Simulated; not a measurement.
# LiMo3: what a guessed cell relaxes into, part 3 of 3

Where does this trial cell of LiMo3 go when cell and atoms are let free?

DFT PBE, scalar-relativistic, plane waves, PAW. Earlier steps stand in the parts before.

### 4 Coarse relaxation, continued

The end of the coarse run is made exact in the group found at a tolerance of 0.06 Å and reduced to its primitive cell.

input.yaml

```yaml
crystal:
  lattice:
    - [5.3299696471, 0.0, 0.0]
    - [-2.6649848235, 4.6158891158, 0.0]
    - [0.0, 0.0, 2.5628960371]
  atoms:
    - { symbol: Li, position: [0.0, 0.0, 0.5] }
    - { symbol: Mo, position: [0.5, 0.0, 0.0] }
    - { symbol: Mo, position: [0.5, 0.5, 0.0] }
    - { symbol: Mo, position: [0.0, 0.5, 0.0] }
basis:
  ecutwfc: 420
kpoints:
  mp_grid: { grid: [6, 6, 6] }
hamiltonian:
  xc: pbe
scf:
  occupations: { method: gaussian, width: 0.1 }
  lower_state_search: "off"
output:
  forces: true
  stress: true
  eigenvalues: true
relax:
  adjacent_minimum: "off"
  f_tol: 0.04
  max_steps: 70
  cell: { stress_tol: 0.4 }
```

Started as:

```
$ dft run input.yaml --threads 1 --pin off --max-ram 2048MiB --backend cpu --events-out ev --progress --plain --runs-dir out
```

Log (excerpt; [...] marks lines left out):

```text
Warning: RAYON_NUM_THREADS=1 ignored (pool sized by the plan → 1); use --threads N
[...]
Pseudopotentials: kind: paw
Pseudopotential: Li, paw, valence charge 3, recommended cutoff 420 eV (normal), Li.paw
Pseudopotential: Mo, paw, valence charge 14, recommended cutoff 420 eV (normal), Mo.paw
Functional definition: PBE
[...]
Crystal: 4 atoms, lattice volume = 63.054 Å³
[...]
  cell:  # Å, volume = 62.8947 Å³
    - [5.323035512119932, -2.882989872572185e-11, 0.0]
    - [-2.661517756034998, 4.609883978756985, 0.0]
    - [0.0, 0.0, 2.563093693283099]
  atoms:
    - { symbol: Li, position: [1.5728135058133042e-37, 1.9693908190452132e-37, 0.5000000000000001] }
    - { symbol: Mo, position: [0.5, 0.0, 0.0] }
    - { symbol: Mo, position: [0.5, 0.5000000000000001, 0.0] }
    - { symbol: Mo, position: [0.0, 0.5000000000000001, 0.0] }
```

It took 11 s on 1 thread of Arm Neoverse V1, shared host; peak memory 0.34 GiB.

The steps of the relaxation:

| step | E - E(step 1) (eV/cell) | largest force component (eV/Å) | pressure (GPa) | volume (Å³) |
| --- | --- | --- | --- | --- |
| 1 | 0.0000 | 0.0000 | -0.38 | 63.05 |
| 2 | 0.0000 | 0.0000 | 0.52 | 62.70 |
| 3 | -0.0003 | 0.0000 | 0.02 | 62.89 |
| 4 | -0.0003 | 0.0000 | 0.02 | 62.89 |

Step 1 is the start. Step 4 repeats the geometry before it on a plane-wave basis chosen anew for that cell, so its energy need not be comparable with the rows above. Step 2 was tried and not accepted.

|  | before | after | change |
| --- | --- | --- | --- |
| a (Å) | 5.330 | 5.323 | -0.1 % |
| b (Å) | 5.330 | 5.323 | -0.1 % |
| c (Å) | 2.563 | 2.563 | 0.0 % |
| volume (Å³/atom) | 15.76 | 15.72 | -0.3 % |
| shortest distance (Å) | 2.563 | 2.563 | 0.0 % |
| space group (0.01 Å) | P6/mmm | P6/mmm | same |

The run keeps the 24 symmetry operations of the start, so it could not have lowered the symmetry.

### 5 Relaxation on the finer mesh

The end of the coarse run is made exact in the group found at a tolerance of 0.06 Å and reduced to its primitive cell.

input.yaml

```yaml
crystal:
  lattice:
    - [5.3230355121, 0.0, 0.0]
    - [-2.6615177561, 4.6098839787, 0.0]
    - [0.0, 0.0, 2.5630936933]
  atoms:
    - { symbol: Li, position: [0.0, 0.0, 0.5] }
    - { symbol: Mo, position: [0.5, 0.0, 0.0] }
    - { symbol: Mo, position: [0.5, 0.5, 0.0] }
    - { symbol: Mo, position: [0.0, 0.5, 0.0] }
basis:
  ecutwfc: 420
kpoints:
  mp_grid: { grid: [12, 12, 18] }
hamiltonian:
  xc: pbe
scf:
  occupations: { method: gaussian, width: 0.1 }
output:
  forces: true
  stress: true
  eigenvalues: true
relax:
  adjacent_minimum: "off"
  f_tol: 0.01
  max_steps: 80
  cell: { stress_tol: 0.05 }
```

Started as:

```
$ dft run input.yaml --threads 1 --pin off --max-ram 2048MiB --backend cpu --events-out ev --progress --plain --runs-dir out
```

Log:

```text
Warning: RAYON_NUM_THREADS=1 ignored (pool sized by the plan → 1); use --threads N
[... 9 set-up lines as earlier in the session ...]
Crystal: 4 atoms, lattice volume = 62.895 Å³
Basis set: ecut = 420 eV, 1215 PW (Γ), exchange–correlation on 72×72×36 points (8 copies of the dense FFT grid, shifted against one another)
Bands: 27, of which v1, the nominal top of the filled ones, is band 23 counted from 1 (22 counted from 0)
[... 1 set-up line as earlier in the session ...]
Space group: P6/mmm (ITA 191), of the structure as read, at distance tolerance 4.0e-5 Å
k-points: 190 of 2592
[... 8 set-up lines as earlier in the session ...]
SCF iter   1: F=—  HF=-15070.446760 eV  |F-HF|=—  |Δ(HF+E_count)|=         —  Δρ=6.62e-3  dr2=4.14e-2  ethr=1.77e-3  ⟨swp⟩=4.9  Hψ=18916  notcnv=0
preconditioner: auto → Kerker (q_TF=auto, 2.580 Å⁻¹)  [metal: Δε(μ)=0.011 eV  Ē_g=3.796 eV  σ=0.100 eV  W_gap=0.06  n_scr=14 (ndim 8)  ℏωp=20.4 eV  f_vac=0.000  D(μ)=2.28/eV (n_scr^D=14)]
SCF iter   2: F=—  HF=-15070.440722 eV  |F-HF|=—  |Δ(HF+E_count)|=   6.04e-3  Δρ=3.94e-3  dr2=1.80e-2  ethr=9.20e-5  ⟨swp⟩=1.0  Hψ=6650  notcnv=0  defer=1
SCF iter   3: F=—  HF=-15070.435669 eV  |F-HF|=—  |Δ(HF+E_count)|=   5.05e-3  Δρ=7.07e-4  dr2=4.38e-4  ethr=4.00e-5  ⟨swp⟩=2.0  Hψ=6845  notcnv=0  defer=1
SCF iter   4: F=—  HF=-15070.435560 eV  |F-HF|=—  |Δ(HF+E_count)|=   1.09e-4  Δρ=1.61e-4  dr2=4.45e-5  ethr=9.74e-7  ⟨swp⟩=2.4  Hψ=7745  notcnv=0  defer=1
SCF iter   5: F=—  HF=-15070.435558 eV  |F-HF|=—  |Δ(HF+E_count)|=   1.99e-6  Δρ=5.63e-5  dr2=2.28e-6  ethr=9.89e-8  ⟨swp⟩=2.0  Hψ=6712  notcnv=0  defer=1
SCF iter   6: F=—  HF=-15070.435557 eV  |F-HF|=—  |Δ(HF+E_count)|=   4.12e-7  Δρ=1.36e-5  dr2=1.28e-7  ethr=5.07e-9  ⟨swp⟩=2.6  Hψ=8520  notcnv=0  defer=1
SCF iter   7: F=-15070.435557 eV  HF=-15070.435557 eV  |F-HF|=5.42e-10  |Δ(HF+E_count)|=   3.65e-9  Δρ=3.01e-6  dr2=3.92e-9  ethr=2.22e-10  ⟨swp⟩=5.2  Hψ=17020  notcnv=0
the search or the solves at the SCF's close seem to have found levels that the self-consistency loop had missed (the run counts 1). By its estimate they hold under 1e-12 electrons; where the run keeps them, the occupations were computed again with them
SCF 1 converged in 7 iterations: F = -15070.435557 eV  dr2 = 3.92e-9
relax step   1: F+E_penalty+E_count = -15070.43555749 eV  Δ(F+E_penalty+E_count) = +0.000e0 eV  max|allowed force component| = 3.221e-29 eV/Å  Δτ_max = 0.0000 Å  P = +1.014 GPa  Ω = 62.895 Å³  (7 SCF iters, dr2 threshold 1.00e-7 eV, accepted)
Crystal: 4 atoms, lattice volume = 63.628 Å³
[... 2 set-up lines as earlier in the session ...]
iter 1 solved again at ethr=7.88e-7 eV; its pass at ethr=3.10e-3 eV (dr2=3.54e-4 eV) is discarded
SCF iter   1: F=—  HF=-15070.437488 eV  |F-HF|=—  |Δ(HF+E_count)|=         —  Δρ=8.72e-4  dr2=3.96e-4  ethr=7.88e-7  ⟨swp⟩=2.2  Hψ=30933  notcnv=0
preconditioner: auto → Kerker (q_TF=auto, 2.575 Å⁻¹)  [metal: Δε(μ)=0.008 eV  Ē_g=3.736 eV  σ=0.100 eV  W_gap=0.04  n_scr=14 (ndim 8)  ℏωp=20.3 eV  f_vac=0.000  D(μ)=2.33/eV (n_scr^D=14)]
SCF iter   2: F=—  HF=-15070.437473 eV  |F-HF|=—  |Δ(HF+E_count)|=   1.50e-5  Δρ=5.19e-4  dr2=1.53e-4  ethr=7.88e-7  ⟨swp⟩=1.0  Hψ=5136  notcnv=0
SCF iter   3: F=—  HF=-15070.437446 eV  |F-HF|=—  |Δ(HF+E_count)|=   2.73e-5  Δρ=5.99e-5  dr2=2.43e-6  ethr=3.39e-7  ⟨swp⟩=2.0  Hψ=6899  notcnv=0
iter 4 did not close the SCF: its close was put off for the readings that it lacked (scf_convergence_deferred on its scf_iter line)
SCF iter   4: F=-15070.437446 eV  HF=-15070.437446 eV  |F-HF|=6.66e-8  |Δ(HF+E_count)|=   1.37e-7  Δρ=1.35e-5  dr2=1.74e-7  ethr=5.40e-9  ⟨swp⟩=2.3  Hψ=7521  notcnv=0
iter 5 did not close the SCF: its close was put off for the readings that it lacked (scf_convergence_deferred on its scf_iter line)
SCF iter   5: F=-15070.437446 eV  HF=-15070.437446 eV  |F-HF|=8.11e-9  |Δ(HF+E_count)|=   2.29e-8  Δρ=4.20e-6  dr2=1.87e-8  ethr=3.87e-10  ⟨swp⟩=2.1  Hψ=6489  notcnv=0
SCF iter   6: F=-15070.437446 eV  HF=-15070.437446 eV  |F-HF|=8.73e-11  |Δ(HF+E_count)|=   3.71e-9  Δρ=8.97e-7  dr2=4.61e-10  ethr=4.17e-11  ⟨swp⟩=1.2  Hψ=14638  notcnv=0
the search or the solves at the SCF's close seem to have found levels that the self-consistency loop had missed (the run counts 1). By its estimate they hold under 1e-12 electrons; where the run keeps them, the occupations were computed again with them
SCF 2 converged in 6 iterations: F = -15070.437446 eV  dr2 = 4.61e-10
relax step   2: F+E_penalty+E_count = -15070.43744586 eV  Δ(F+E_penalty+E_count) = -1.888e-3 eV  max|allowed force component| = 1.854e-29 eV/Å  Δτ_max = 0.0000 Å  P = -0.977 GPa  Ω = 63.628 Å³  energy of the carried Pulay correction = -1.644e-4 eV  (6 SCF iters, dr2 threshold 4.00e-7 eV, accepted)
Crystal: 4 atoms, lattice volume = 63.267 Å³
iter 1 solved again at ethr=1.93e-7 eV; its pass at ethr=3.10e-3 eV (dr2=8.69e-5 eV) is discarded
SCF iter   1: F=—  HF=-15070.438689 eV  |F-HF|=—  |Δ(HF+E_count)|=         —  Δρ=3.01e-4  dr2=8.15e-5  ethr=1.93e-7  ⟨swp⟩=2.0  Hψ=25905  notcnv=0
preconditioner: auto → Kerker (q_TF=auto, 2.578 Å⁻¹)  [metal: Δε(μ)=0.021 eV  Ē_g=3.761 eV  σ=0.100 eV  W_gap=0.12  n_scr=14 (ndim 8)  ℏωp=20.3 eV  f_vac=0.000  D(μ)=2.31/eV (n_scr^D=14)]
SCF iter   2: F=—  HF=-15070.438700 eV  |F-HF|=—  |Δ(HF+E_count)|=   1.10e-5  Δρ=1.88e-4  dr2=3.46e-5  ethr=1.81e-7  ⟨swp⟩=1.3  Hψ=5182  notcnv=0
SCF iter   3: F=—  HF=-15070.438695 eV  |F-HF|=—  |Δ(HF+E_count)|=   5.30e-6  Δρ=2.83e-5  dr2=1.48e-6  ethr=7.68e-8  ⟨swp⟩=2.0  Hψ=6574  notcnv=0
iter 4 did not close the SCF: its close was put off for the readings that it lacked (scf_convergence_deferred on its scf_iter line)
SCF iter   4: F=-15070.438694 eV  HF=-15070.438695 eV  |F-HF|=6.39e-8  |Δ(HF+E_count)|=   4.07e-7  Δρ=1.41e-5  dr2=1.69e-7  ethr=3.29e-9  ⟨swp⟩=2.0  Hψ=6512  notcnv=0
iter 5 did not close the SCF: its close was put off for the readings that it lacked (scf_convergence_deferred on its scf_iter line)
SCF iter   5: F=-15070.438695 eV  HF=-15070.438695 eV  |F-HF|=2.29e-9  |Δ(HF+E_count)|=   2.55e-8  Δρ=3.40e-6  dr2=7.67e-9  ethr=3.76e-10  ⟨swp⟩=2.0  Hψ=8721  notcnv=0
SCF iter   6: F=-15070.438695 eV  HF=-15070.438695 eV  |F-HF|=1.46e-11  |Δ(HF+E_count)|=  1.31e-10  Δρ=5.14e-7  dr2=1.21e-10  ethr=1.71e-11  ⟨swp⟩=1.0  Hψ=12669  notcnv=0
the search or the solves at the SCF's close seem to have found levels that the self-consistency loop had missed (the run counts 1). By its estimate they hold under 1e-12 electrons; where the run keeps them, the occupations were computed again with them
SCF 3 converged in 6 iterations: F = -15070.438695 eV  dr2 = 1.21e-10
relax step   3: F+E_penalty+E_count = -15070.43869452 eV  Δ(F+E_penalty+E_count) = -1.249e-3 eV  max|allowed force component| = 5.082e-29 eV/Å  Δτ_max = 0.0000 Å  P = -0.058 GPa  Ω = 63.267 Å³  energy of the carried Pulay correction = -8.707e-5 eV  (6 SCF iters, dr2 threshold 4.00e-7 eV, accepted)
Crystal: 4 atoms, lattice volume = 63.243 Å³
iter 1 solved again at ethr=2.00e-9 eV; its pass at ethr=3.10e-3 eV (dr2=8.99e-7 eV) is discarded
SCF iter   1: F=—  HF=-15070.438691 eV  |F-HF|=—  |Δ(HF+E_count)|=         —  Δρ=3.53e-5  dr2=1.12e-6  ethr=2.00e-9  ⟨swp⟩=3.1  Hψ=28349  notcnv=0
preconditioner: auto → Kerker (q_TF=auto, 2.578 Å⁻¹)  [metal: Δε(μ)=0.020 eV  Ē_g=3.762 eV  σ=0.100 eV  W_gap=0.11  n_scr=14 (ndim 8)  ℏωp=20.4 eV  f_vac=0.000  D(μ)=2.31/eV (n_scr^D=14)]
SCF iter   2: F=—  HF=-15070.438708 eV  |F-HF|=—  |Δ(HF+E_count)|=   1.69e-5  Δρ=2.15e-5  dr2=4.82e-7  ethr=2.00e-9  ⟨swp⟩=2.0  Hψ=7568  notcnv=0
iter 3 did not close the SCF: its close was put off for the readings that it lacked (scf_convergence_deferred on its scf_iter line)
SCF iter   3: F=-15070.438708 eV  HF=-15070.438708 eV  |F-HF|=1.18e-8  |Δ(HF+E_count)|=   1.09e-7  Δρ=3.28e-6  dr2=1.74e-8  ethr=1.07e-9  ⟨swp⟩=2.0  Hψ=6640  notcnv=0
iter 4 did not close the SCF: its close was put off for the readings that it lacked (scf_convergence_deferred on its scf_iter line)
SCF iter   4: F=-15070.438708 eV  HF=-15070.438708 eV  |F-HF|=8.19e-10  |Δ(HF+E_count)|=   4.36e-9  Δρ=1.31e-6  dr2=1.70e-9  ethr=3.86e-11  ⟨swp⟩=2.0  Hψ=6549  notcnv=0
iter 5 did not close the SCF: its close was put off for the readings that it lacked (scf_convergence_deferred on its scf_iter line)
SCF iter   5: F=-15070.438708 eV  HF=-15070.438708 eV  |F-HF|=7.28e-12  |Δ(HF+E_count)|=  3.53e-10  Δρ=2.94e-7  dr2=4.55e-11  ethr=3.78e-12  ⟨swp⟩=2.0  Hψ=7271  notcnv=0
SCF iter   6: F=-15070.438708 eV  HF=-15070.438708 eV  |F-HF|=1.82e-12  |Δ(HF+E_count)|=  5.46e-12  Δρ=6.03e-8  dr2=2.02e-12  ethr=1.00e-12  ⟨swp⟩=1.0  Hψ=11042  notcnv=0
SCF 4 converged in 6 iterations: F = -15070.438708 eV  dr2 = 2.02e-12
relax step   4: F+E_penalty+E_count = -15070.43870770 eV  Δ(F+E_penalty+E_count) = -1.318e-5 eV  max|allowed force component| = 1.578e-29 eV/Å  Δτ_max = 0.0000 Å  P = +0.000 GPa  Ω = 63.243 Å³  energy of the carried Pulay correction = -8.227e-5 eV  (6 SCF iters, dr2 threshold 1.89e-8 eV, accepted)
[... 1 set-up line as earlier in the session ...]
iter 1 solved again at ethr=4.63e-8 eV; its pass at ethr=3.10e-3 eV (dr2=2.08e-5 eV) is discarded
SCF iter   1: F=—  HF=-15070.438765 eV  |F-HF|=—  |Δ(HF+E_count)|=         —  Δρ=4.96e-5  dr2=5.76e-8  ethr=4.63e-8  ⟨swp⟩=3.0  Hψ=31868  notcnv=0
SCF iter   2: F=—  HF=-15070.438786 eV  |F-HF|=—  |Δ(HF+E_count)|=   2.09e-5  Δρ=2.53e-5  dr2=1.43e-8  ethr=1.28e-10  ⟨swp⟩=2.0  Hψ=9222  notcnv=0
SCF iter   3: F=—  HF=-15070.438787 eV  |F-HF|=—  |Δ(HF+E_count)|=   1.20e-6  Δρ=1.22e-6  dr2=1.07e-10  ethr=3.17e-11  ⟨swp⟩=2.5  Hψ=8186  notcnv=0
iter 4 did not close the SCF: its close was put off for the readings that it lacked (scf_convergence_deferred on its scf_iter line)
SCF iter   4: F=-15070.438787 eV  HF=-15070.438787 eV  |F-HF|=1.82e-12  |Δ(HF+E_count)|=   2.31e-9  Δρ=2.10e-7  dr2=1.85e-11  ethr=1.00e-12  ⟨swp⟩=1.3  Hψ=6145  notcnv=0
iter 5 did not close the SCF: its close was put off for the readings that it lacked (scf_convergence_deferred on its scf_iter line)
SCF iter   5: F=-15070.438787 eV  HF=-15070.438787 eV  |F-HF|=0.00e0  |Δ(HF+E_count)|=  7.28e-12  Δρ=4.47e-8  dr2=3.09e-12  ethr=1.00e-12  ⟨swp⟩=1.0  Hψ=5130  notcnv=0
iter 6 did not close the SCF: its close was put off for the readings that it lacked (scf_convergence_deferred on its scf_iter line)
SCF iter   6: F=-15070.438787 eV  HF=-15070.438787 eV  |F-HF|=1.82e-12  |Δ(HF+E_count)|=  1.82e-12  Δρ=1.21e-8  dr2=1.83e-13  ethr=1.00e-12  ⟨swp⟩=1.0  Hψ=5130  notcnv=0
iter 7 did not close the SCF: its close was put off for the readings that it lacked (scf_convergence_deferred on its scf_iter line)
SCF iter   7: F=-15070.438787 eV  HF=-15070.438787 eV  |F-HF|=9.09e-12  |Δ(HF+E_count)|=  5.46e-12  Δρ=3.05e-9  dr2=8.47e-15  ethr=1.00e-12  ⟨swp⟩=1.0  Hψ=5130  notcnv=0
SCF iter   8: F=-15070.438787 eV  HF=-15070.438787 eV  |F-HF|=7.28e-12  |Δ(HF+E_count)|=    0.00e0  Δρ=9.81e-10  dr2=7.58e-16  ethr=1.00e-12  ⟨swp⟩=1.0  Hψ=11040  notcnv=0
SCF 5 converged in 8 iterations: F = -15070.438787 eV  dr2 = 7.58e-16
relax step   5: F+E_penalty+E_count = -15070.43878725 eV  Δ(F+E_penalty+E_count) = -7.955e-5 eV  max|allowed force component| = 3.142e-29 eV/Å  Δτ_max = 0.0000 Å  P = -0.001 GPa  Ω = 63.243 Å³  stress off target by 9.18e-3 GPa  SCF on the basis re-selected at this cell (its energy is not comparable with the rows above)  (8 SCF iters)
basis re-selected at this cell: Δ(F+E_penalty+E_count) = -7.955e-5 eV, ΔP = -0.001 GPa vs the last step (what re-selecting the basis moved, of the pressure what is left beyond the Pulay correction that the steps carried, after the strain that the cell walked since its last selection, with what the two solves' SCF thresholds leave and, on support functions, any second-order correction that the steps lacked; it is no measure of the basis error at this ecutwfc). This SCF's stress stands 9.18e-3 GPa from its target on what of the cell is left free (relax.cell.stress_tol is 5.00e-2 GPa) and its largest allowed force component is 3.14e-29 eV/Å (relax.f_tol is 1.00e-2 eV/Å): within both
SCF converged after 8 iterations
Free energy (F): -15070.438787 eV
Harris-Foulkes:  -15070.438787 eV  (|F-HF|=7.28e-12)
Internal energy: -15070.427247 eV  (E = F + TS)
E sigma→0 (E₀):  -15070.433017 eV
Entropy (-TS):   -0.011540 eV (-2.885 meV/atom)
Fermi energy:    15.625561 eV
--- Per-component energies (eV) ---
  E_band       = -421.222966
  E_kinetic    = 1345.956874
  E_local      = -3354.351568  (includes V_loc(G=0)·N_el)
  E_nonlocal   = 400.360733
  E_hartree    = 1166.098989
  E_xc         = -559.460514
  E_vxc        = -698.530889  (∫ρ·V_xc dr)
  E_paw        = -9626.481941  (= ΣΔE_a)
  E_vpaw       = -446.856282  (= ΣTr[D̂ρ^β])
  E_aug_tail   = 0.000189  (compensation charges beyond the density's cutoff)
  E_ewald      = -4442.550009
  E_smearing   = -0.011540  (= −TS)
  E_closure    = 0.000000  (closes the sum)
  Σ components = -15070.438787   (vs F -15070.438787, Δ=0.00e0)
--- Forces (eV/Å), atoms counted from 1 ---
  atom   1  Li     0.00000000     0.00000000     0.00000000
  atom   2  Mo     0.00000000     0.00000000     0.00000000
  atom   3  Mo     0.00000000     0.00000000     0.00000000
  atom   4  Mo    -0.00000000     0.00000000     0.00000000
  max |Σ_I F_I| component: 4.26e-29 eV/Å
--- Stress (GPa, compression-positive) ---
       -0.005357       0.000000      -0.000000
        0.000000      -0.005357      -0.000000
       -0.000000      -0.000000       0.009178
  P = ⅓ Tr σ = -0.0005 GPa (-0.005 kbar)
--- Band table (eV; the first three rows and the last of 190) ---
  k-point 0: bands = ["-45.3050", "-45.0752", "-45.0752", "-28.9672", "-20.2471", "-19.5858", "-19.5858", "-18.7666", "-18.6301", "-18.6301", "-18.5595", "-18.4017", "-18.4017", "9.4507", "10.9758", "11.9028", "12.2201", "12.2201", "12.8152", "12.8152", "16.2210", "16.5033", "16.5033", "17.2363", "17.2944", "17.2944", "17.4495"]
  k-point 1: bands = ["-45.2987", "-45.0692", "-45.0692", "-28.9660", "-20.2402", "-19.5798", "-19.5798", "-18.7620", "-18.6258", "-18.6258", "-18.6102", "-18.4489", "-18.4489", "9.5375", "11.0336", "11.9977", "12.2607", "12.2607", "12.9838", "12.9838", "15.4643", "16.0523", "16.0523", "17.3142", "17.3142", "17.8481", "17.8481"]
  k-point 2: bands = ["-45.2806", "-45.0518", "-45.0518", "-28.9626", "-20.2203", "-19.5624", "-19.5624", "-18.7545", "-18.7488", "-18.6134", "-18.6134", "-18.5837", "-18.5837", "9.7744", "11.1957", "12.2983", "12.3666", "12.3666", "13.4932", "13.4932", "14.3987", "15.2976", "15.2976", "17.3718", "17.3718", "18.4385", "18.4385"]
  k-point 189: bands = ["-44.9831", "-44.9831", "-44.8718", "-28.9283", "-19.9868", "-19.9868", "-19.8595", "-19.4397", "-19.4397", "-19.1845", "-18.8365", "-18.8365", "-18.7024", "11.7661", "11.7661", "12.0452", "13.7389", "13.7389", "14.3639", "14.3704", "14.3704", "15.2923", "15.2923", "15.4647", "15.6204", "17.8380", "17.8380"]
--- Relaxed structure (4 steps of the walk, 4 accepted, 1 SCFs on fresh bases) ---
  F+E_penalty+E_count = -15070.43878725 eV   max|allowed force component| = 3.142e-29 eV/Å   (the final SCF, on the basis selected at the relaxed cell)
  cell:  # Å, volume = 63.2434 Å³
    - [5.319242460346855, 2.8847110919334505e-11, 2.0623002253500376e-33]
    - [-2.6596212301984092, 4.606599099534792, -4.045032513046951e-33]
    - [9.930177413495025e-34, -1.7170931777501812e-33, 2.58098199183543]
  atoms:
    - { symbol: Li, position: [1.9319971456964066e-35, 7.452634755718222e-36, 0.5] }
    - { symbol: Mo, position: [0.5, 1.48919086512893e-67, 8.552847072295026e-50] }
    - { symbol: Mo, position: [0.4999999999999999, 0.4999999999999999, -1.7105694144590052e-49] }
    - { symbol: Mo, position: [2.4359597651000796e-70, 0.5, 0.0] }
```

Wall time 87 s (1 thread of Arm Neoverse V1, shared host); peak memory 0.51 GiB.

Relaxation path:

```csv
step,E - E(step 1) (eV/cell),largest force component (eV/Å),pressure (GPa),volume (Å³)
1,0.0000,0.0000,1.01,62.89
2,-0.0019,0.0000,-0.98,63.63
3,-0.0031,0.0000,-0.06,63.27
4,-0.0032,0.0000,0.00,63.24
5,-0.0032,0.0000,0.00,63.24
```

Step 1 is the start. Step 5 repeats the geometry before it on a plane-wave basis chosen anew for that cell, so its energy need not be comparable with the rows above.

|  | before | after | change |
| --- | --- | --- | --- |
| a (Å) | 5.323 | 5.319 | -0.1 % |
| b (Å) | 5.323 | 5.319 | -0.1 % |
| c (Å) | 2.563 | 2.581 | +0.7 % |
| volume (Å³/atom) | 15.72 | 15.81 | +0.6 % |
| shortest distance (Å) | 2.563 | 2.581 | +0.7 % |
| space group (0.01 Å) | P6/mmm | P6/mmm | same |

Forces and stress were held to the start's 24 operations: a distortion of lower symmetry was not tested.

### 6 Summary of results

This closing draws on all 3 parts. Changes of volume or cell count from the first structure of part 1.

| quantity | value |
| --- | --- |
| symmetry at the end (tolerance 0.05 Å) | space group P6/mmm (No. 191) |
| conventional cell | a = 5.319 Å, b = 5.319 Å, c = 2.581 Å, α = 90.00°, β = 90.00°, γ = 120.00° |
| volume | 15.81 Å³/atom |
| energy over the elements | +0.58 eV/atom |
| gap on the mesh | none (metal) |

In words: The space group P6/mmm (No. 191) is kept, and the volume per atom shrinks by 47.5 % from the first guess. With a positive formation energy it can't be a ground state. No finished test with a distortion of lower symmetry is shown, so the end may be a saddle point.
